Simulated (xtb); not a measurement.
# C2H12Ge2OSi (SMILES [GeH3][CH2]C[SiH2][O][GeH3]) at GFN2-xTB

Wanted: energy and forces of C2H12Ge2OSi. 

The results are computed with xtb 6.7.1 later snapshot.

8 further runs of the same task are left out: 8 set aside as unsound or not needed.

## Step 1: The molecule

The species is C2H12Ge2OSi (18 atoms), meant as a singlet with charge 0. SMILES: `[GeH3][CH2]C[SiH2][O][GeH3]`. Geometry: optimised at GFN2-xTB. This is one conformer, not always the lowest.

Some bond lengths: Ge1–C2 1.970 Å, C2–C3 1.526 Å, C3–Si4 1.905 Å, Si4–O5 1.624 Å, O5–Ge6 1.733 Å, Ge1–H7 1.498 Å, Ge1–H8 1.501 Å, Ge1–H9 1.496 Å, C2–H10 1.095 Å, C2–H11 1.096 Å, C3–H12 1.093 Å, C3–H13 1.094 Å, Si4–H14 1.462 Å, Si4–H15 1.467 Å, Ge6–H16 1.502 Å, Ge6–H17 1.496 Å. Some angles: Ge1–C2–C3 114.2°, C2–C3–Si4 114.3°, C3–Si4–O5 111.5°, Si4–O5–Ge6 149.5°, Ge1–C2–H10 107.8°, Ge1–C2–H11 108.8°, C3–C2–H10 109.9°, C3–C2–H11 109.5°, C2–Ge1–H7 111.2°, C2–Ge1–H8 110.6°.

## Step 2: Energy and forces at GFN2-xTB

xtb.inp

```
$chrg 0
$spin 0
$end
```

geom.xyz

```xyz
18

Ge     0.707410    -1.040596    -1.900484
C      0.493651     0.752785    -1.112580
C      1.310199     0.979852     0.155921
Si     0.749780    -0.066814     1.646060
O     -0.866199    -0.051753     1.809929
Ge    -2.440391    -0.061748     1.084701
H      2.154274    -1.395026    -2.057018
H      0.096084    -1.092146    -3.270664
H      0.068133    -2.133243    -1.103621
H      0.775044     1.488691    -1.872916
H     -0.568466     0.920157    -0.899732
H      2.361235     0.762846    -0.048898
H      1.261583     2.040551     0.419642
H      1.220745     0.538702     2.890571
H      1.167401    -1.463367     1.483272
H     -2.759890     1.359439     0.717494
H     -3.323233    -0.578857     2.176578
H     -2.407339    -0.959453    -0.118254
```

Launch:

```bash
$ xtb --acc 0.0001 -I xtb.inp --gfn 2 --grad -- geom.xyz > geom.out
```

What it wrote:

```text
* xtb version 6.7.1
[...]
          :  # basis functions                  54          :
[...]
          :  # electrons                        38          :
[...]
          :  Hamiltonian                  GFN2-xTB          :
[...]
          :  net charge                          0          :
          :  unpaired electrons                  0          :
[...]
   *** convergence criteria satisfied after 22 iterations ***
[...]
         ::                     SUMMARY                     ::
         :::::::::::::::::::::::::::::::::::::::::::::::::::::
         :: total energy             -20.101927454784 Eh    ::
         :: gradient norm              0.000049146880 Eh/a0 ::
         :: HOMO-LUMO gap              5.662189107589 eV    ::
         ::.................................................::
         :: SCC energy               -20.274488601661 Eh    ::
         :: -> isotropic ES            0.033213491016 Eh    ::
         :: -> anisotropic ES          0.001808348199 Eh    ::
         :: -> anisotropic XC          0.004646694698 Eh    ::
         :: -> dispersion             -0.014616167386 Eh    ::
         :: repulsion energy           0.172561146878 Eh    ::
         :: add. restraining           0.000000000000 Eh    ::
         :: total charge              -0.000000000000 e     ::
         :::::::::::::::::::::::::::::::::::::::::::::::::::::
[...]
        19        2.0000           -0.3903616             -10.6223 (HOMO)
        20                         -0.1822800              -4.9601 (LUMO)
[...]
     #   Z          covCN         q      C6AA      α(0)
     1  32          3.718     0.093   169.972    23.406
     2   6          3.721    -0.084    22.213     6.731
     3   6          3.712    -0.153    23.600     6.942
     4  14          3.558     0.536    97.964    19.055
     5   8          1.551    -0.424    21.399     6.241
     6  32          3.661     0.216   167.574    23.252
     7   1          0.938    -0.026     3.552     2.947
     8   1          0.938    -0.028     3.588     2.961
     9   1          0.939    -0.026     3.539     2.941
    10   1          0.924     0.031     2.575     2.509
    11   1          0.924     0.029     2.603     2.523
    12   1          0.924     0.015     2.814     2.623
    13   1          0.924     0.020     2.733     2.585
    14   1          0.919    -0.088     5.151     3.550
[...]
     #   Z sym  total        # sym  WBO       # sym  WBO       # sym  WBO
 ---------------------------------------------------------------------------
     1  32      3.569 --     2      0.903     7      0.867     8      0.865
                             9      0.864
     2   6      3.992 --     3      1.027    10      0.962    11      0.950
                             1      0.903
     3   6      3.977 --     2      1.027    12      0.983    13      0.978
                             4      0.879
     4  14      3.785 --     5      1.087     3      0.879    14      0.879
                            15      0.877
     5   8      2.366 --     6      1.088     4      1.087
     6  32      3.669 --     5      1.088    17      0.832    16      0.830
                            18      0.828
     7   1      0.998 --     1      0.867
     8   1      0.999 --     1      0.865
[...]
molecular dipole:
                 x           y           z       tot (Debye)
 q only:       -0.057      -0.063      -0.092
   full:       -0.125       0.367      -0.118       1.030
molecular quadrupole (traceless):
[...]
          | TOTAL ENERGY              -20.101927454784 Eh   |
          | GRADIENT NORM               0.000049146880 Eh/α |
          | HOMO-LUMO GAP               5.662189107589 eV   |
           -------------------------------------------------
[...]
```

Standard error:

```text
normal termination of xtb
```

It took 0.042 s on 1 thread of Arm Neoverse V1, shared host.

## Step 3: Results

Level: GFN2-xTB.

| quantity | value |
| --- | --- |
| total energy | -20.10193 Eh |
| dipole moment | 1.03 D |
| HOMO energy | -10.62 eV |
| LUMO energy | -4.96 eV |
| HOMO–LUMO gap | 5.66 eV |
| dispersion energy | -38.37 kJ/mol |
| largest force on an atom | 0.001 eV/Å |
| mean polarisability (D4 model) | 120.2 bohr³ |
